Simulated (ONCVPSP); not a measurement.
# How the qcut of the p channel shapes an ONCV potential for Ac

Aim: generate and test one potential in full, then change the qcut of the p channel and see what happens to hardness, ghosts and transferability.

Method: ONCVPSP 4.0.1, PBE, scalar-relativistic.

### 1 The design

Typed settings, in words:

* element: actinium (Ac, Z = 89)
* type: optimised norm-conserving Vanderbilt (ONCV)
* frozen core: [Xe] 4f14 5d10
* valence charge: 11
* reference configuration: 6s2 6p6 6d1 7s2
* partial waves: 6s+7s: rc 2.70 bohr, ncon 4, nbas 7, qcut 3.4 1/bohr, 2 projectors; 6p: rc 2.05 bohr, ncon 5, nbas 9, qcut 4.4 1/bohr, 2 projectors, debl 3.6 Ha; 6d: rc 4.00 bohr, ncon 4, nbas 9, qcut 3.8 1/bohr, 2 projectors, debl 3.5 Ha; f scattering state at 0.11 Ha: rc 4.35 bohr, ncon 3, nbas 7, qcut 2.9 1/bohr, 2 projectors, debl 2.5 Ha
* local potential: polynomial inside 1.90 bohr (lpopt 5, dvloc0 3 Ha)
* core correction: Teter function fitted to the true core (icmod 2), fcfact 0.4

An earlier all-electron run gives the scale for the radii.

All-electron outer shells of the reference configuration (PBE, scalar-relativistic, ld1.x):

```tsv
shell	level (eV)	outermost node (bohr)	outermost maximum (bohr)
5d	-80.13	0.45	0.86
6s	-40.59	0.84	1.45
6p	-20.12	0.95	1.75
7s	-3.94	1.90	3.76
6d	-2.25	1.17	2.65
7p	-1.18	2.40	5.20
```

### 2 The first potential

Contents of Ac.dat:

```
# ATOM AND REFERENCE CONFIGURATION
# atsym  z   nc   nv     iexc    psfile
  Ac 89.00   13    4        4      upf
#
#   n    l    f
    1    0    2.00
    2    0    2.00
    2    1    6.00
    3    0    2.00
    3    1    6.00
    3    2   10.00
    4    0    2.00
    4    1    6.00
    4    2   10.00
    4    3   14.00
    5    0    2.00
    5    1    6.00
    5    2   10.00
    6    0    2.00
    6    1    6.00
    6    2    1.00
    7    0    2.00
#
# PSEUDOPOTENTIAL AND OPTIMIZATION
# lmax
    3
#
#   l,   rc,      ep,       ncon, nbas, qcut
    0    2.70    0.00    4    7    3.40
    1    2.05    0.00    5    9    4.40
    2    4.00    0.00    4    9    3.80
    3    4.35    0.11    3    7    2.90
#
# LOCAL POTENTIAL
# lloc, lpopt,  rc(5),   dvloc0
    4    5    1.90    3.00
#
# VANDERBILT-KLEINMAN-BYLANDER PROJECTORs
# l, nproj, debl
    0    2    0.40
    1    2    3.60
    2    2    3.50
    3    2    2.50
#
# MODEL CORE CHARGE
# icmod, fcfact, rcfact
    2    0.40    0.65
#
# LOG DERIVATIVE ANALYSIS
# epsh1, epsh2, depsh
   -3.00    5.00    0.02
#
# OUTPUT GRID
# rlmax, drl
    6.00    0.01
#
# TEST CONFIGURATIONS
# ncnf
    4
# nvcnf
#   n    l    f
    4
    6    0    2.00
    6    1    6.00
    6    2    1.00
    7    0    1.00
#
    4
    6    0    2.00
    6    1    6.00
    6    2    1.00
    7    0    0.00
#
    4
    6    0    2.00
    6    1    6.00
    6    2    0.00
    7    0    0.00
#
    4
    6    0    2.00
    6    1    6.00
    6    2    2.00
    7    0    0.00
#
```

Command:

```console
oncvpsp.x < Ac.dat > Ac.out
```

What the program wrote to Ac.out (without the consistency checks and plot data):

```text
ONCVPSP  (Optimized Norm-Conservinng Vanderbilt PSeudopotential)
scalar-relativistic version 4.0.1

#   n    l    f        energy (Ha)
    1    0    2.00    -3.9367596E+03
    2    0    2.00    -7.2674669E+02
    2    1    6.00    -6.0996297E+02
    3    0    2.00    -1.8122699E+02
    3    1    6.00    -1.4853843E+02
    3    2   10.00    -1.1881101E+02
    4    0    2.00    -4.5031285E+01
    4    1    6.00    -3.4345182E+01
    4    2   10.00    -2.3124342E+01
    4    3   14.00    -1.1052745E+01
    5    0    2.00    -9.6571554E+00
    5    1    6.00    -6.4360339E+00
    5    2   10.00    -2.9446859E+00
    6    0    2.00    -1.4915869E+00
    6    1    6.00    -7.3944880E-01
    6    2    1.00    -8.2770368E-02
    7    0    2.00    -1.4497874E-01

Reference configufation results
  iterations    26
  all-electron total energy (Ha)   -2.57038766D+04

Begin loop to  construct optimized pseudo wave functions
and semi-local pseudopoentials for all angular momenta

Calculating optimized projector #   1

 for l=   0

    Fraction of norm inside rc  0.969648
    Optimizing pswf for qcut=   3.40 a_B^-1,  ecut=   5.77 Ha
    Residual kinetic energy error=  3.56D-04 Ha

    Energy error per electron        Cutoff
         Ha          eV             Ha
         0.01000     0.27211        1.87
         0.00100     0.02721        4.91
         0.00010     0.00272       13.61
         0.00001     0.00027       18.38

Calculating optimized projector #   2

 for l=   0

    Fraction of norm inside rc  0.098845
    Optimizing pswf for qcut=   3.40 a_B^-1,  ecut=   5.77 Ha
    Residual kinetic energy error=  5.78D-04 Ha

    Energy error per electron        Cutoff
         Ha          eV             Ha
         0.01000     0.27211        1.75
         0.00100     0.02721        5.18
         0.00010     0.00272       12.24
         0.00001     0.00027       22.17

   Wellstate for l =  1  n =  8
     eigenvalue =   2.8606
     asymptotic potential =   3.3606
     half-point radius =  3.3387

Calculating optimized projector #   1

 for l=   1

    Fraction of norm inside rc  0.588024
    Optimizing pswf for qcut=   4.39 a_B^-1,  ecut=   9.65 Ha
    Residual kinetic energy error=  2.66D-03 Ha

    Energy error per electron        Cutoff
         Ha          eV             Ha
         0.01000     0.27211        7.59
         0.00100     0.02721       16.41
         0.00010     0.00272       53.43
         0.00001     0.00027       62.88

Calculating optimized projector #   2

 for l=   1

    Fraction of norm inside rc  0.123200
    Optimizing pswf for qcut=   4.39 a_B^-1,  ecut=   9.65 Ha
    Residual kinetic energy error=  1.90D-02 Ha

    Energy error per electron        Cutoff
         Ha          eV             Ha
         0.01000     0.27211       10.57
         0.00100     0.02721       22.18
         0.00010     0.00272       52.58
         0.00001     0.00027       63.30

   Wellstate for l =  2  n = 11
     eigenvalue =   3.4172
     asymptotic potential =   3.9172
     half-point radius =  6.8090

Calculating optimized projector #   1

 for l=   2

    Fraction of norm inside rc  0.684140
    Optimizing pswf for qcut=   3.81 a_B^-1,  ecut=   7.24 Ha
    Residual kinetic energy error=  3.33D-08 Ha

    Energy error per electron        Cutoff
         Ha          eV             Ha
         0.01000     0.27211        2.69
         0.00100     0.02721        3.86
         0.00010     0.00272        4.85
         0.00001     0.00027        5.66

Calculating optimized projector #   2

 for l=   2

    Fraction of norm inside rc  0.197882
    Optimizing pswf for qcut=   3.81 a_B^-1,  ecut=   7.24 Ha
    Residual kinetic energy error=  1.14D-04 Ha

    Energy error per electron        Cutoff
         Ha          eV             Ha
         0.01000     0.27211        5.27
         0.00100     0.02721        5.96
         0.00010     0.00272        7.96
         0.00001     0.00027       21.20

WARNING wellstate: localized bound state found for n= 5 l= 3
WARNING this state with energy  0.00110515
WARNING will be used for the first projector

   Wellstate for l =  3  n = 10
     eigenvalue =   2.5011
     asymptotic potential =   3.0011
     half-point radius =  7.5922

Calculating optimized projector #   1

 for l=   3

    Fraction of norm inside rc  0.913471
    Optimizing pswf for qcut=   2.90 a_B^-1,  ecut=   4.21 Ha
    Residual kinetic energy error=  2.02D-03 Ha

    Energy error per electron        Cutoff
         Ha          eV             Ha
         0.01000     0.27211        3.70
         0.00100     0.02721        6.07
         0.00010     0.00272       69.50

Calculating optimized projector #   2

 for l=   3

    Fraction of norm inside rc  0.227747
    Optimizing pswf for qcut=   2.90 a_B^-1,  ecut=   4.21 Ha
    Residual kinetic energy error=  1.52D-03 Ha

    Energy error per electron        Cutoff
         Ha          eV             Ha
         0.01000     0.27211        3.86
         0.00100     0.02721        4.46
         0.00010     0.00272       16.54
         0.00001     0.00027       31.35

Construct Vanderbilt / Kleinmman-Bylander projectors

B matrix Hermiticity error, ll=   0
   1   2    1.1116E-04

  Orthonormal projector coefficients  3.0151E+00  8.1050E-01

B matrix Hermiticity error, ll=   1
   1   2   -4.2427E-04

  Orthonormal projector coefficients  4.1536E+00  4.6185E-01

B matrix Hermiticity error, ll=   2
   1   2    1.3382E-04

  Orthonormal projector coefficients  1.7096E+00  4.3704E-01

B matrix Hermiticity error, ll=   3
   1   2    1.7159E-04

  Orthonormal projector coefficients  1.0254E+00 -8.9686E-01

Model core correction analysis
  based on d2Exc/dn_idn_j

d2excae - all-electron derivatives

   -2.400553D-02   -1.917615D-02   -4.798651D-03   -1.555700D-03
   -1.917606D-02   -2.098696D-02   -9.596428D-03   -3.182762D-03
   -4.798462D-03   -9.596299D-03   -1.637827D-02   -1.598798D-02
   -1.555406D-03   -3.181890D-03   -1.598486D-02   -2.197228D-02

d2excps - pseudofunction derivatives with no core correction

   -4.168972D-02   -2.251448D-02   -5.694089D-03   -3.573869D-03
   -2.251472D-02   -2.367180D-02   -1.013571D-02   -3.508106D-03
   -5.693940D-03   -1.013557D-02   -1.634642D-02   -1.609960D-02
   -3.575514D-03   -3.507228D-03   -1.609648D-02   -2.219995D-02

rms 2nd derivative error    4.696133E-03

amplitude prefactor, scale prefactor
   14.9168    1.1143

d2excps - pseudofunction derivatives with core correction

   -1.954123D-02   -1.691381D-02   -5.083241D-03   -1.387510D-03
   -1.691341D-02   -2.175267D-02   -1.007385D-02   -3.023899D-03
   -5.083059D-03   -1.007374D-02   -1.640640D-02   -1.603414D-02
   -1.387199D-03   -3.023004D-03   -1.603102D-02   -2.197234D-02

rms 2nd derivative error    1.402767E-03

Pseudoatom total energy  -29.984679

Diagnostic tests using Vanderbilt-Kleinman-Bylander pseudopotentials
  1 or more projectors used as specified by nproj input data

   l    rcore       rmatch      e in        delta e   norm test  slope test

   0   2.7000004   2.7819783  -1.4915869   0.0000007   1.0001095   1.0001020
   0   2.7000004   2.7819783  -0.1449787   0.0000008   1.0000232   1.0000192

   1   2.0504856   2.1127428  -0.7394488  -0.0000039   1.0000692   1.0000852
   1   2.0504856   2.1127428   2.8605512   0.0000751   1.0003620   1.0003620

   2   4.0071035   4.1287678  -0.0827704  -0.0000000   1.0000216   1.0000239
   2   4.0071035   4.1287678   3.4172296   0.0000221   1.0001408   1.0001408

   3   4.3571478   4.4894402   0.0011051  -0.0000464   0.9989426   0.9989426
run_diag: lschvkbbe ERROR   2   7   3  60  2.50110514E+00  2.80121566E+00
   3   4.3571478   4.4894402   2.5011051   0.3001105   0.5243781   3.0111009

 Testing for bound ghosts
   n   l    E NL Schr. Eq   E Basis Diag.   E Cutoff

   1   0       -1.491586       -1.491576     26.22
   2   0       -0.144978       -0.135495     26.22

   2   1       -0.739453       -0.739255     93.87

   3   2       -0.082770       -0.082568     27.60

 Testing for highly-localized positive-energy ghosts
       l    <radius>/rc     E Basis Diag.   E Cutoff

Test configuration 0

   n   l     f        eae           eps        diff
   1   0  2.0000-3936.75964276
   2   0  2.0000 -726.74668647
   2   1  6.0000 -609.96296862
   3   0  2.0000 -181.22699204
   3   1  6.0000 -148.53842503
   3   2 10.0000 -118.81100840
   4   0  2.0000  -45.03128508
   4   1  6.0000  -34.34518221
   4   2 10.0000  -23.12434158
   4   3 14.0000  -11.05274549
   5   0  2.0000   -9.65715540
   5   1  6.0000   -6.43603385
   5   2 10.0000   -2.94468589
   6   0  2.0000   -1.49158693   -1.49158619    7.37D-07
   6   1  6.0000   -0.73944880   -0.73945274   -3.94D-06
   6   2  1.0000   -0.08277037   -0.08277040   -3.25D-08
   7   0  2.0000   -0.14497874   -0.14497793    8.09D-07

    Total energies and differences
      AE_ref= -2.57038766D+04  AE_tst= -2.57038766D+04  dif=  0.00D+00
      PS_ref= -2.99846794D+01  PS_tst= -2.99846794D+01  dif=  0.00D+00
      PSP excitation error=  0.00D+00

Test configuration 1

   n   l     f        eae           eps        diff
   1   0  2.0000-3936.97444227
   2   0  2.0000 -726.96091656
   2   1  6.0000 -610.17719622
   3   0  2.0000 -181.44124361
   3   1  6.0000 -148.75267554
   3   2 10.0000 -119.02522792
   4   0  2.0000  -45.24551349
   4   1  6.0000  -34.55939204
   4   2 10.0000  -23.33852785
   4   3 14.0000  -11.26693063
   5   0  2.0000   -9.87109469
   5   1  6.0000   -6.64983989
   5   2 10.0000   -3.15813610
   6   0  2.0000   -1.70407783   -1.70585362   -1.78D-03
   6   1  6.0000   -0.95085297   -0.95092497   -7.20D-05
   6   2  1.0000   -0.27369279   -0.27350497    1.88D-04
   7   0  1.0000   -0.31870128   -0.31888650   -1.85D-04

    Total energies and differences
      AE_ref= -2.57038766D+04  AE_tst= -2.57036466D+04  dif=  2.30D-01
      PS_ref= -2.99846794D+01  PS_tst= -2.97545035D+01  dif=  2.30D-01
      PSP excitation error= -1.42D-04

Test configuration 2

   n   l     f        eae           eps        diff
   1   0  2.0000-3937.22573634
   2   0  2.0000 -727.21147405
   2   1  6.0000 -610.42774363
   3   0  2.0000 -181.69177052
   3   1  6.0000 -149.00319744
   3   2 10.0000 -119.27572272
   4   0  2.0000  -45.49592035
   4   1  6.0000  -34.80975974
   4   2 10.0000  -23.58885545
   4   3 14.0000  -11.51725124
   5   0  2.0000  -10.12084807
   5   1  6.0000   -6.89931924
   5   2 10.0000   -3.40697541
   6   0  2.0000   -1.95050922   -1.95517228   -4.66D-03
   6   1  6.0000   -1.19388860   -1.19419074   -3.02D-04
   6   2  1.0000   -0.49092224   -0.49048280    4.39D-04

    Total energies and differences
      AE_ref= -2.57038766D+04  AE_tst= -2.57032332D+04  dif=  6.43D-01
      PS_ref= -2.99846794D+01  PS_tst= -2.93405907D+01  dif=  6.44D-01
      PSP excitation error= -6.31D-04

Test configuration 3

psatom: WARNING lschvkbb convergence error n,l,iter=   3   2   4
ea(ii),et,emin,emax -8.947771E-02 -9.842549E-02 -9.842549E-02 -9.842549E-02
run_config: WARNING for fully non-local PS atom, stg. 1
 WARNING no output for configuration 4

Test configuration 4

   n   l     f        eae           eps        diff
   1   0  2.0000-3936.93076610
   2   0  2.0000 -726.91523842
   2   1  6.0000 -610.13154825
   3   0  2.0000 -181.39586636
   3   1  6.0000 -148.70731154
   3   2 10.0000 -118.97969892
   4   0  2.0000  -45.20044210
   4   1  6.0000  -34.51432477
   4   2 10.0000  -23.29342270
   4   3 14.0000  -11.22184591
   5   0  2.0000   -9.82628622
   5   1  6.0000   -6.60505412
   5   2 10.0000   -3.11300546
   6   0  2.0000   -1.65983755   -1.66594411   -6.11D-03
   6   1  6.0000   -0.91123768   -0.91189772   -6.60D-04
   6   2  2.0000   -0.24712328   -0.24682122    3.02D-04

    Total energies and differences
      AE_ref= -2.57038766D+04  AE_tst= -2.57035988D+04  dif=  2.78D-01
      PS_ref= -2.99846794D+01  PS_tst= -2.97057419D+01  dif=  2.79D-01
      PSP excitation error= -1.05D-03
```

It took 4.7 s on 1 thread of Intel Xeon 6975P-C, shared host.

The projector energies used in the f channel were 0.001, 2.501 Ha; the program set a typed value aside.

Partial waves on a coarse radial grid (AE all-electron, PS pseudo):

```tsv
r (bohr)	6d AE	6d PS	6s AE	6s PS
0.217	0.1074	0.0018	0.2607	0.1917
0.435	0.0066	0.0141	-0.2440	0.3761
0.652	-0.2302	0.0444	-0.4667	0.5406
0.870	-0.2212	0.0960	0.1038	0.6739
1.088	-0.0694	0.1665	0.6462	0.7646
1.305	0.1117	0.2488	0.9113	0.8081
1.522	0.2716	0.3341	0.9518	0.8052
1.740	0.3947	0.4135	0.8649	0.7585
1.957	0.4795	0.4788	0.7262	0.6741
2.175	0.5325	0.5266	0.5789	0.5631
2.392	0.5602	0.5555	0.4465	0.4444
2.610	0.5697	0.5675	0.3359	0.3358
2.827	0.5664	0.5659	0.2487	0.2486
3.045	0.5544	0.5546	0.1815	0.1815
3.262	0.5367	0.5369	0.1315	0.1315
3.480	0.5153	0.5154	0.0945	0.0945
3.697	0.4918	0.4918	0.0676	0.0676
3.915	0.4667	0.4667	0.0481	0.0481
4.132	0.4411	0.4411	0.0341	0.0341
4.350	0.4152	0.4152	0.0241	0.0241
4.567	0.3895	0.3894	0.0170	0.0170
4.785	0.3641	0.3641	0.0119	0.0119
5.002	0.3394	0.3394	0.0084	0.0084
5.220	0.3156	0.3156	0.0059	0.0059
5.437	0.2928	0.2928	0.0041	0.0041
5.655	0.2711	0.2711	0.0029	0.0029
```

Densities times 4π (e/bohr³); a dash where the program caps the true core:

```tsv
r (bohr)	pseudo valence	true core	model core
0.217	1.784	–	34.17
0.652	1.864	–	20.81
1.088	2.207	13.16	7.292
1.522	2.25	1.298	1.278
1.957	1.334	0.1189	0.06898
2.392	0.5823	0.01097	8.702e-05
2.827	0.2582	0.00103	0.0003442
3.262	0.134	9.877e-05	1.709e-05
3.697	0.08019	9.712e-06	1.062e-05
4.132	0.05155	9.87e-07	2.939e-06
4.567	0.03373	1e-07	4.411e-07
5.002	0.0219	0	0
5.437	0.01401	0	0
```

### 3 The configuration tests of the same run

1 test gave no usable energy difference (6s2 6p6 6d0 7s0).

Excitation and ionisation energies from 6s2 6p6 6d1 7s2, with the error of the potential.

```tsv
valence configuration	charge	ΔE all-electron (eV)	error AE − PS (meV)
6s2 6p6 6d1 7s1	+1	6.260	-3.9
6s2 6p6 6d1 7s0	+2	17.509	-17
6s2 6p6 6d2 7s0	+1	7.562	-29
```

### 4 Does it scatter like the atom?

Taken from the files of the generation run. The phase is arctan(r·R′/R) of the radial function R, unwrapped, with energies in Ha. A pole is an energy at which the radial function vanishes at the test radius. The pseudo phase is shifted by a multiple of π to meet the all-electron one at the reference energy. Levels narrower than the energy grid can be missing from the poles. The last column is the largest difference on the grid between −0.5 and +0.5 Ha.

```tsv
channel	radius (bohr)	reference (Ha)	poles AE	poles PS	window around the reference with phases within 0.05 rad (Ha)	largest difference near zero (rad)
s	2.73	-0.14	-1.37, 2.27	-1.37, 2.03, 3.42	below 2.2	0.002
p	2.08	-0.74	0.75	0.74	the whole range	0.001
d	4.06	-0.08	-2.94, 0.10, 1.59, 3.95	0.10, 1.59, 3.94	-2.9 to 2.5	0.000
f	4.41	0.00	0.03, 0.88, 2.32, 4.39	0.04, 2.29, 3.35	0.0 to 0.0	1.421
```

Phases (rad) along the scan:

```tsv
E (Ha)	f AE	f PS	p AE	p PS
-2.98	1.470	1.471	1.213	1.210
-2.54	1.461	1.462	1.128	1.126
-2.10	1.450	1.452	0.968	0.965
-1.66	1.434	1.437	0.581	0.577
-1.22	1.409	1.415	-0.350	-0.352
-0.78	1.366	1.379	-1.063	-1.063
-0.34	1.257	1.301	-1.333	-1.333
0.10	-1.941	-1.763	-1.462	-1.462
0.54	-4.441	-2.383	-1.541	-1.542
0.98	-4.761	-4.219	-1.601	-1.601
1.42	-5.719	-4.553	-1.654	-1.654
1.86	-7.731	-4.652	-1.710	-1.711
2.30	-7.849	-4.714	-1.781	-1.781
2.74	-7.947	-4.842	-1.889	-1.889
3.18	-8.793	-7.818	-2.105	-2.106
3.62	-10.861	-7.893	-2.702	-2.718
4.06	-10.958	-7.969	-3.774	-3.813
4.50	-11.006	-8.375	-4.248	-4.277
4.94	-11.061	-10.786	-4.426	-4.453
```

### 5 Convergence and ghost test

Read off the output, the cutoffs (Ha) at which the residual kinetic energy of the hardest occupied pseudo-wave falls to 1 and 0.1 mHa per electron: 16 Ha and 53 Ha.

The program's own ghost test: no bound ghost flagged; no localised positive-energy state flagged.

Cutoff (Ha) at which the first wave of each channel reaches a given error (Ha per electron):

```tsv
error	s	p	d	f
1.0e-02	1.9	7.6	2.7	3.7
3.2e-03	3.4	9.4	3.3	4.2
1.0e-03	4.9	16.4	3.9	6.1
3.2e-04	6.0	35.5	4.4	13.8
1.0e-04	13.6	53.4	4.8	69.5
```

(Continued in part 2 of 3.)
